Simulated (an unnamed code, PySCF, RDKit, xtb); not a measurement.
**C3HFSe: a search for the lowest isomer**

Task: start from the formula C3HFSe, draw up candidate structures, narrow them down in stages, and characterise the one that lies lowest at 298.15 K.

Plan: many cheap relaxations first (GFN2-xTB), then density-functional screening, relaxation at B3LYP/6-31G*, vibrations and a final energy. The numbers are computed, not measured.

4 further runs of the same task are left out: 4 set aside as unsound or not needed.

## (1) Candidates

All bonding patterns within simple valence rules are listed by program: one Lewis structure each, at most two rings and one unusual centre or charged pair. O–O, O–halogen and N–halogen bonds and N–N–N chains are not drawn. That gives 37 candidates, of which 2 could not be built in three dimensions.

c012 [C]=C=C[Se]F; c023 C#[Se]C#CF; c103 [C]=C=C[Se]F (triplet); c106 F[Se@@]1=C2C=C21; c133 F[C]C1=C[Se]1; c163 F[C@@]12[C][C@@H]1[Se]2; c193 C#C[Se]#CF; c194 C#CC#[Se]F; c206 [CH]C(F)=C=[Se] (triplet); c212 [C]=CC(F)=[Se]; c278 [C]=C=C(F)[SeH]; c292 [C]=C(F)C=[Se]; c309 [C]=CC(F)=[Se] (triplet); c354 F[C@@]12[C][C@@H]1[Se]2 (triplet); c359 [C]=C=C(F)[SeH] (triplet); c377 FC1=C2C=[Se@]12; c392 [CH]C1=C(F)[Se]1 (triplet); c394 [CH]C(F)=C=[Se]; c405 [CH]C1=C(F)[Se]1; c445 FC#CC=[Se]; c460 F[C@]12C=C1[Se]2; c467 FC1=C2[Se][C@H]12; c511 F[C]C1=C[Se]1 (triplet); c531 C#CC(F)=[Se]; c556 [C]=C1[Se][C@@H]1F; c596 F[C]C=C=[Se] (triplet); c605 F[C@@H]1[C]C1=[Se]; c612 Fc1cc1=[Se]; c673 [C]=C1[Se][C@@H]1F (triplet); c710 F[C@@H]1[C]C1=[Se] (triplet); c779 FC1=C2[SeH]=C12; c846 FC=C=C=[Se]; c911 [C]=C(F)C=[Se] (triplet); c987 FC#CC#[SeH]; c989 F[C]C=C=[Se].

Candidates are built by distance geometry, with a force field where one applies, in up to four conformers (letters a to d). 6 starts with atoms placed at random are added, to find patterns that the rules miss.

## (2) Cheap relaxation of all starts

All 49 starts are relaxed the same way. One of them, c292a (enumerated, embedded by distance geometry and UFF), in full:

start.xyz

```xyz
6
c292a
C     -0.859572    -1.031439    -0.380742
C     -1.808177    -1.007877     0.522360
C     -1.413698    -0.595427     1.904710
F     -3.028174    -1.364701     0.245294
Se     0.231815    -0.192572     2.163715
H     -2.172498    -0.559789     2.651245
```

Command:

```console
$ xtb start.xyz --gfn 2 --opt
```

The program printed, shortened:

```text
* xtb version 6.7.1
[...]
          :  # basis functions                  27          :
[...]
          :  # electrons                        26          :
[...]
          :  Hamiltonian                  GFN2-xTB          :
[...]
          :  net charge                          0          :
          :  unpaired electrons                  0          :
[...]
   *** convergence criteria satisfied after 16 iterations ***
[...]
   *** GEOMETRY OPTIMIZATION CONVERGED AFTER 19 ITERATIONS ***
[...]
   *** convergence criteria satisfied after 3 iterations ***
[...]
         ::                     SUMMARY                     ::
         :::::::::::::::::::::::::::::::::::::::::::::::::::::
         :: total energy             -14.670535070547 Eh    ::
         :: gradient norm              0.000372314264 Eh/a0 ::
         :: HOMO-LUMO gap              2.212788189230 eV    ::
         ::.................................................::
         :: SCC energy               -14.787117538893 Eh    ::
         :: -> isotropic ES            0.005403332651 Eh    ::
         :: -> anisotropic ES          0.000879537981 Eh    ::
         :: -> anisotropic XC          0.000737568249 Eh    ::
         :: -> dispersion             -0.003754446679 Eh    ::
         :: repulsion energy           0.116582468346 Eh    ::
         :: add. restraining           0.000000000000 Eh    ::
         :: total charge              -0.000000000000 e     ::
         :::::::::::::::::::::::::::::::::::::::::::::::::::::
[...]
        13        2.0000           -0.3911489             -10.6437 (HOMO)
        14                         -0.3098304              -8.4309 (LUMO)
[...]
     #   Z          covCN         q      C6AA      α(0)
     1   6          2.770    -0.106    30.663     9.069
     2   6          3.067     0.198    23.745     7.990
     3   6          3.698    -0.015    21.017     6.557
     4   9          0.785    -0.162    10.848     3.891
     5  34          2.268     0.008   235.466    26.738
     6   1          0.925     0.078     2.001     2.212
[...]
     #   Z sym  total        # sym  WBO       # sym  WBO       # sym  WBO
 ---------------------------------------------------------------------------
     1   6      3.219 --     2      1.462     5      1.089     3      0.568
     2   6      3.848 --     1      1.462     3      1.218     4      1.013
                             5      0.150
     3   6      3.881 --     2      1.218     5      1.106     6      0.936
                             1      0.568
     4   9      1.199 --     2      1.013
     5  34      2.429 --     3      1.106     1      1.089     2      0.150
     6   1      0.994 --     3      0.936
 ---------------------------------------------------------------------------
[...]
molecular dipole:
                 x           y           z       tot (Debye)
 q only:        0.126       0.105       0.494
   full:       -0.280       0.073       0.778       2.110
molecular quadrupole (traceless):
[...]
          | TOTAL ENERGY              -14.670535070547 Eh   |
          | GRADIENT NORM               0.000372314264 Eh/α |
          | HOMO-LUMO GAP               2.212788189230 eV   |
           -------------------------------------------------
[...]
```

## (3) What the search left

48 of the 49 relaxations converged; 12 ended on a minimum already found. 36 distinct structures remain, the lowest 22 here:

```
label             start               SMILES after     spin  energy (kcal/mol)           note
c846a             drawn                FC=C=C=[Se]  singlet                0.0               
c531a             drawn               C#CC(F)=[Se]  singlet                2.7               
c445a             drawn                 FC#CC=[Se]  singlet                7.9               
c394a             drawn                Fc1cc1=[Se]  singlet               17.1  bonds changed
 c336  random and drawn               F[C]C=C=[Se]  singlet               36.9               
c989a             drawn               F[C]C=C=[Se]  singlet               41.2               
c392a             drawn      [CH][C][C]([F])[Se] ‡  triplet               41.2  bonds changed
c511a             drawn        [F][C][C][CH][Se] ‡  triplet               41.7  bonds changed
 c725  random and drawn      [F][C]1[CH][C][Se]1 ‡  singlet               42.1               
 c119  random and drawn      [F][C]1[C][Se][CH]1 ‡  singlet               43.3               
c987a             drawn                FC#CC#[SeH]  singlet               46.8               
c467a             drawn  [F][C]12[C]3[CH]1[Se]32 ‡  singlet               52.3               
 c512            random    [F][C]1[C]2[CH][Se]12 ‡  singlet               52.8               
c193a             drawn                 C#C[Se]#CF  singlet               55.8               
c012a             drawn               [C]=C=C[Se]F  singlet               59.4               
c556a             drawn         [C]=C1[Se][C@@H]1F  singlet               59.9               
c212b             drawn             [C]=CC(F)=[Se]  singlet               60.4               
c163a             drawn    F[C@@]12[C][C@@H]1[Se]2  singlet               61.3               
c206a             drawn      [F][C]1[CH][C]1[Se] ‡  triplet               62.6  bonds changed
c278a             drawn            [C]=C=C(F)[SeH]  singlet               63.3               
c710a             drawn         F[C@@H]1[C]C1=[Se]  triplet               65.0               
c023a             drawn                 C#[Se]C#CF  singlet               66.9
```

‡ marks the bonded skeleton alone, with all bonds drawn single: no Lewis structure was assigned that passes a check against the bond lengths.

GFN2-xTB has no spin polarisation, so it can't rank spin states and is rough for open shells.

## (4) Second filter: single points

A choice of the minima (the low ones first, few conformers of a pattern, up to a cap) and the lowest that fell apart get a single point at r2SCAN-D4/def2-SVP on the tight-binding geometry, and one at HF/STO-3G for comparison. The lowest singlets are also tried as triplets at the same geometry (label ending in t). The first, c846a:

input.yaml

```yaml
crystal:
  periodic: [false, false, false]
  atoms:
    - symbol: C
      position_ang: [-2.576950, -0.946305, 0.818982]
    - symbol: C
      position_ang: [-1.372494, -0.790965, 1.330266]
    - symbol: C
      position_ang: [-0.193523, -0.602234, 1.726523]
    - symbol: F
      position_ang: [-2.873957, -0.601535, -0.439779]
    - symbol: Se
      position_ang: [1.368864, -0.387500, 2.361004]
    - symbol: H
      position_ang: [-3.434210, -1.357099, 1.337559]
basis:
  gaussian:
    orbitals: def2-SVP
scf:
  lower_state_search: off
hamiltonian:
  xc: {name: r2SCAN}
  dispersion: d4
```

Command:

```console
$ dft run input.yaml --threads 1 --pin off --max-ram 2610MiB --events-out events.jsonl --progress --plain --runs-dir runs
```

The program printed, shortened:

```text
Warning: RAYON_NUM_THREADS=1 ignored (pool sized by the plan → 1); use --threads N
Functional definition: r2SCAN
  name "r2SCAN"
[...]
1026 factors; their error is unknown
[...]
mean field -71175.44516402 eV, -2615.6493653284 hartree, gradient 2.9e-6 eV, S^2 0.000000; 0 other end points of the search recorded, 0 dependent functions left out
reference -71175.44517088 eV, -2615.6493655804 hartree; 31, 31 occupied and 62, 62 virtual orbitals, 1026 factors
Total energy: -71175.47569871 eV, -2615.6504874572 hartree
Checks for a lower state left out: stability, starts, cluster_reference, orbital_swaps, neighbouring_geometries, increment
```

Wall time 2.7 s (1 thread of Arm Neoverse V1, shared host).

Relative energies in kcal/mol, each column from its lowest structure that stays in one piece:

```
 label                 SMILES     spin  GFN2-xTB  HF/STO-3G  r2SCAN-D4/def2-SVP
 c846a            FC=C=C=[Se]  singlet       0.0        3.3                 0.0
 c531a           C#CC(F)=[Se]  singlet       2.7        0.0                 7.1
 c394a            Fc1cc1=[Se]  singlet      17.1        5.7                13.5
 c445a             FC#CC=[Se]  singlet       7.9       11.8                23.8
c846at            FC=C=C=[Se]  triplet         –          –                31.6
 c392a  [CH][C][C]([F])[Se] ‡  triplet      41.2        1.4                41.9
 c511a    [F][C][C][CH][Se] ‡  triplet      41.7        5.6                49.7
c394at            Fc1cc1=[Se]  triplet         –          –                76.9
```

‡ marks the bonded skeleton alone, with all bonds drawn single: no Lewis structure was assigned that passes a check against the bond lengths.

## (5) Refinement at B3LYP/6-31G*

3 candidates are relaxed at B3LYP/6-31G* (chosen among the lowest in one piece). The first, c846a:

input.yaml

```yaml
crystal:
  periodic: [false, false, false]
  atoms:
    - {symbol: C, position_ang: [-2.576950, -0.946305, 0.818982]}
    - {symbol: C, position_ang: [-1.372494, -0.790965, 1.330266]}
    - {symbol: C, position_ang: [-0.193523, -0.602234, 1.726523]}
    - {symbol: F, position_ang: [-2.873957, -0.601535, -0.439779]}
    - {symbol: Se, position_ang: [1.368864, -0.387500, 2.361004]}
    - {symbol: H, position_ang: [-3.434210, -1.357099, 1.337559]}
basis:
  gaussian: {orbitals: 6-31G_st_-spherical.json}
hamiltonian: {xc: {name: B3LYP}}
scf: {lower_state_search: "off"}
relax: {f_tol: 0.003}
```

The basis set 6-31G* is read from a file made from the Basis Set Exchange's data (not shown).

Command:

```console
$ dft run input.yaml --threads 1 --pin off --max-ram 2610MiB --events-out events.jsonl --progress --plain --runs-dir runs
```

The program printed, shortened:

```text
Warning: RAYON_NUM_THREADS=1 ignored (pool sized by the plan → 1); use --threads N
[...]
Functional definition: B3LYP
  name "B3LYP"
[...]
997 factors; integrals over basis functions are off by at most 3.0e-4 eV
[...]
mean field -71183.52667498 eV, -2615.9463553783 hartree, gradient 3.1e-6 eV, S^2 0.000000; 0 other end points of the search recorded, 0 dependent functions left out
[...]
reference -71183.52687566 eV, -2615.9463627530 hartree; 31, 31 occupied and 59, 59 virtual orbitals, 997 factors
relax step   1: F+E_penalty+E_count = -71183.52667498 eV  Δ(F+E_penalty+E_count) = +0.000e0 eV  max|allowed force component| = 7.650e-1 eV/Å  Δτ_max = 0.0000 Å  (16 SCF iters, accepted)
[...]
relax step   7: F+E_penalty+E_count = -71183.54883372 eV  Δ(F+E_penalty+E_count) = -1.369e-3 eV  max|allowed force component| = 3.209e-2 eV/Å  Δτ_max = 0.0382 Å  (22 SCF iters, accepted)
[...]
relax step   8: F+E_penalty+E_count = -71183.54893564 eV  Δ(F+E_penalty+E_count) = -1.019e-4 eV  max|allowed force component| = 2.972e-3 eV/Å  Δτ_max = 0.0080 Å  (24 SCF iters, accepted)
Total energy: -71183.54913817 eV, -2615.9471808853 hartree
Atom 0 at    -2.575542    -0.941024     0.802391 Å, force     0.000104     0.000919    -0.002253 eV/Å
Atom 1 at    -1.350520    -0.760541     1.260901 Å, force    -0.000513     0.000736    -0.002211 eV/Å
Atom 2 at    -0.190349    -0.607641     1.748449 Å, force     0.002497     0.000092     0.001097 eV/Å
Atom 3 at    -2.939540    -0.618219    -0.445064 Å, force     0.001036    -0.000487     0.002128 eV/Å
Atom 4 at     1.384600    -0.399181     2.407446 Å, force    -0.002972    -0.000589    -0.000442 eV/Å
Atom 5 at    -3.410920    -1.359033     1.360432 Å, force    -0.000151    -0.000672     0.001681 eV/Å
Dipole moment:    -0.377694    -0.122704     0.056591 e Å
Checks for a lower state left out: stability, starts, cluster_reference, orbital_swaps, neighbouring_geometries, increment
```

Run time: 28 s. Hardware: 1 thread of Arm Neoverse V1, shared host.

Energy change by step (eV): 0.0000, -0.0139, 0.0282, -0.0155, -0.0197, -0.0208, -0.0222, -0.0223.

After the run. Bond lengths: C1–C2 1.320 Å, C2–C3 1.268 Å, C1–F4 1.339 Å, C3–Se5 1.720 Å, C1–H6 1.088 Å. Angles: C1–C2–C3 177.6°, C2–C1–F4 122.9°, C2–C3–Se5 179.9°, C2–C1–H6 125.9°, F4–C1–H6 111.2°.

## (6) Ranking at B3LYP/6-31G*

```
label     spin  r2SCAN-D4/def2-SVP (kcal/mol)  B3LYP/6-31G*, relaxed (kcal/mol)  time
c846a  singlet                            0.0                               0.0  28 s
c531a  singlet                            7.1                               5.9  25 s
c394a  singlet                           13.5                              13.4  25 s
```

c846a: Bond lengths: C1–C2 1.320 Å, C2–C3 1.268 Å, C1–F4 1.339 Å, C3–Se5 1.720 Å, C1–H6 1.088 Å. Angles: C1–C2–C3 177.6°, C2–C1–F4 122.9°, C2–C3–Se5 179.9°, C2–C1–H6 125.9°, F4–C1–H6 111.2°.

c531a: Bond lengths: C1–C2 1.212 Å, C2–C3 1.411 Å, C3–F4 1.341 Å, C3–Se5 1.771 Å, C1–H6 1.067 Å. Angles: C1–C2–C3 179.8°, C2–C3–F4 112.5°, C2–C3–Se5 126.0°, F4–C3–Se5 121.5°, C2–C1–H6 178.9°.

c394a: Bond lengths: C1–C2 1.327 Å, C1–C3 1.452 Å, C2–C3 1.409 Å, C2–F4 1.306 Å, C3–Se5 1.776 Å, C1–H6 1.081 Å. Angles: C1–C2–C3 64.0°, C1–C2–F4 146.3°, C3–C2–F4 149.7°, C2–C1–C3 60.7°, C1–C3–C2 55.2°, C1–C3–Se5 150.4°, C2–C3–Se5 154.4°, C2–C1–H6 151.9°, C3–C1–H6 147.3°.

## (7) Are they minima? Harmonic frequencies

The lowest few in one piece go on as finalists. Harmonic vibrations at B3LYP/6-31G* test each finalist and give the zero-point energy and the thermal terms. The first, c846a:

input.yaml

```yaml
crystal:
  periodic: [false, false, false]
  atoms:
    - {symbol: C, position_ang: [-2.575542, -0.941024, 0.802391]}
    - {symbol: C, position_ang: [-1.350520, -0.760541, 1.260901]}
    - {symbol: C, position_ang: [-0.190349, -0.607641, 1.748449]}
    - {symbol: F, position_ang: [-2.939540, -0.618219, -0.445064]}
    - {symbol: Se, position_ang: [1.384600, -0.399181, 2.407446]}
    - {symbol: H, position_ang: [-3.410920, -1.359033, 1.360432]}
basis:
  gaussian:
    orbitals: 6-31G_st_-spherical.json
hamiltonian:
  xc: {name: B3LYP}
scf:
  lower_state_search: "off"
phonons: {}
```

The basis set 6-31G* is read from a file made from the Basis Set Exchange's data (not shown).

Command:

```console
$ dft run input.yaml --threads 1 --pin off --max-ram 2610MiB --events-out events.jsonl --progress --plain --runs-dir runs
```

The program printed, shortened:

```text
Warning: RAYON_NUM_THREADS=1 ignored (pool sized by the plan → 1); use --threads N
Functional definition: B3LYP
  name "B3LYP"
[...]
995 factors; integrals over basis functions are off by at most 3.0e-4 eV
[...]
mean field -71183.54893497 eV, -2615.9471734176 hartree, gradient 3.6e-6 eV, S^2 0.000000; 0 other end points of the search recorded, 0 dependent functions left out
[...]
reference -71183.54913762 eV, -2615.9471808650 hartree; 31, 31 occupied and 59, 59 virtual orbitals, 995 factors
[...]
995 factors; integrals over basis functions are off by at most 3.0e-4 eV
mean field -71183.54868425 eV, -2615.9471642039 hartree, gradient 2.7e-6 eV, S^2 0.000000; 0 other end points of the search recorded, 0 dependent functions left out
[...]
reference -71183.54888691 eV, -2615.9471716514 hartree; 31, 31 occupied and 59, 59 virtual orbitals, 995 factors
[...]
reference -71183.54909139 eV, -2615.9471791662 hartree; 31, 31 occupied and 59, 59 virtual orbitals, 995 factors
Total energy: -71183.54913762 eV, -2615.9471808650 hartree
Atom 0 at    -2.575542    -0.941024     0.802391 Å, force     0.000077     0.000894    -0.002215 eV/Å
Atom 1 at    -1.350520    -0.760541     1.260901 Å, force    -0.000497     0.000743    -0.002208 eV/Å
Atom 2 at    -0.190349    -0.607641     1.748449 Å, force     0.002507     0.000092     0.001097 eV/Å
Atom 3 at    -2.939540    -0.618219    -0.445064 Å, force     0.001027    -0.000476     0.002094 eV/Å
Atom 4 at     1.384600    -0.399181     2.407446 Å, force    -0.002977    -0.000590    -0.000440 eV/Å
Atom 5 at    -3.410920    -1.359033     1.360432 Å, force    -0.000137    -0.000663     0.001672 eV/Å
Dipole moment:    -0.377695    -0.122704     0.056590 e Å
Vibrations: 89.09 173.74 358.27 440.11 521.93 683.93 882.48 1114.46 1312.99 1514.23 2128.88 3194.64 cm⁻¹, zero-point energy 0.769615 eV
Checks for a lower state left out: stability, starts, cluster_reference, orbital_swaps, neighbouring_geometries, increment
```

Wall time 1.8 min (1 thread of Arm Neoverse V1, shared host).

## (8) Thermal terms of the finalists

At 298.15 K and 1 atm, ideal gas, rigid rotor and harmonic oscillator:

```
label        SMILES     spin  point group  lowest mode (cm⁻¹)  zero-point (kcal/mol)  G − E (kcal/mol)
c846a   FC=C=C=[Se]  singlet           Cs                  89                   17.7              -1.2
c531a  C#CC(F)=[Se]  singlet           Cs                 159                   16.9              -1.8
c394a   Fc1cc1=[Se]  singlet           Cs                 182                   17.7              -0.8
```

## (9) The final energy

Single points at CCSD(T)/def2-SVP + MP2/def2-TZVPP - MP2/def2-SVP on the refined geometries decide the order.

c846a, CCSD(T)/def2-SVP:

Edit input.yaml of step 7 so:

```diff
@@ -1 +1,4 @@
+basis:
+  gaussian:
+    orbitals: def2-SVP
 crystal:
@@ -9,9 +12,4 @@
     - {symbol: H, position_ang: [-3.410920, -1.359033, 1.360432]}
-basis:
-  gaussian:
-    orbitals: 6-31G_st_-spherical.json
-hamiltonian:
-  xc: {name: B3LYP}
-scf:
-  lower_state_search: "off"
-phonons: {}
+correlation:
+  method: ccsd_t
+  frozen_orbitals: {F: 1, Se: 9, C: 1, H: 0}
```

Command:

```console
$ dft run input.yaml --threads 1 --pin off --max-ram 2610MiB --events-out events.jsonl --progress --plain --runs-dir runs
```

The program printed, shortened:

```text
Warning: RAYON_NUM_THREADS=1 ignored (pool sized by the plan → 1); use --threads N
Functional definition: HF
  name "HF"
[...]
925 factors; integrals over basis functions are off by at most 1.2e-3 eV
[...]
mean field -71100.21993945 eV, -2612.8848893147 hartree, gradient 3.4e-6 eV, S^2 0.000000; 0 other end points of the search recorded, 0 dependent functions left out; unrestricted orbitals would lower it
13 core orbitals not correlated: weight in the atoms' cores, before any rotation towards them, 1.000 or more for the frozen orbitals, at most 0.000 for the correlated occupied ones
reference -71100.21993945 eV, -2612.8848893147 hartree; 18, 18 occupied and 62, 62 virtual orbitals, 925 factors
second order -21.67531408 eV of doubles, -0.00000000 eV of singles
cycle   1  -21.09520283 eV  change    5.8e-1 eV  update   1.5e-1
[...]
cycle  12  -21.95789684 eV  change   -3.0e-5 eV  update   1.9e-5
perturbative correction -0.94034085 eV, -0.0345568890 hartree
Total energy: -71123.11817714 eV, -2613.7263840288 hartree
```

Wall time 15 s (1 thread of Arm Neoverse V1, shared host).

## (10) c846a at MP2/def2-TZVPP

Edit input.yaml of step 9 so:

```diff
@@ -1,4 +1 @@
-basis:
-  gaussian:
-    orbitals: def2-SVP
 crystal:
@@ -12,4 +9,8 @@
     - {symbol: H, position_ang: [-3.410920, -1.359033, 1.360432]}
+basis:
+  gaussian:
+    orbitals: def2-TZVPP
+total_charge: 0
 correlation:
-  method: ccsd_t
+  method: mp2
   frozen_orbitals: {F: 1, Se: 9, C: 1, H: 0}
```

Command:

```console
$ dft run input.yaml --threads 1 --pin off --max-ram 2610MiB --events-out events.jsonl --progress --plain --runs-dir runs
```

The program printed:

```text
Warning: RAYON_NUM_THREADS=1 ignored (pool sized by the plan → 1); use --threads N
Functional definition: HF
  name "HF"
  exchange = exact_x
  correlation = 0
1205 factors; integrals over basis functions are off by at most 7.2e-4 eV
mean field evaluation 1: about -71112.5497 eV, gradient 3.0e1 eV
mean field evaluation 2: about -71112.8246 eV, gradient 3.0e1 eV
mean field evaluation 4: about -71115.1853 eV, gradient 4.2e0 eV
mean field evaluation 8: about -71115.2776 eV, gradient 6.8e-1 eV
mean field evaluation 16: about -71115.2864 eV, gradient 1.5e-6 eV
mean field -71115.28635151 eV, -2613.4385697455 hartree, gradient 1.6e-6 eV, S^2 0.000000; 0 other end points of the search recorded, 0 dependent functions left out; unrestricted orbitals would lower it
13 core orbitals not correlated: weight in the atoms' cores, before any rotation towards them, 1.000 or more for the frozen orbitals, at most 0.000 for the correlated occupied ones
reference -71115.28635151 eV, -2613.4385697455 hartree; 18, 18 occupied and 155, 155 virtual orbitals, 1205 factors
second order -26.40467752 eV of doubles, -0.00000000 eV of singles
Total energy: -71141.69102902 eV, -2614.4089237465 hartree
```

Run time: 8.7 s. Hardware: 1 thread of Arm Neoverse V1, shared host.

[end of part 1 of 2]
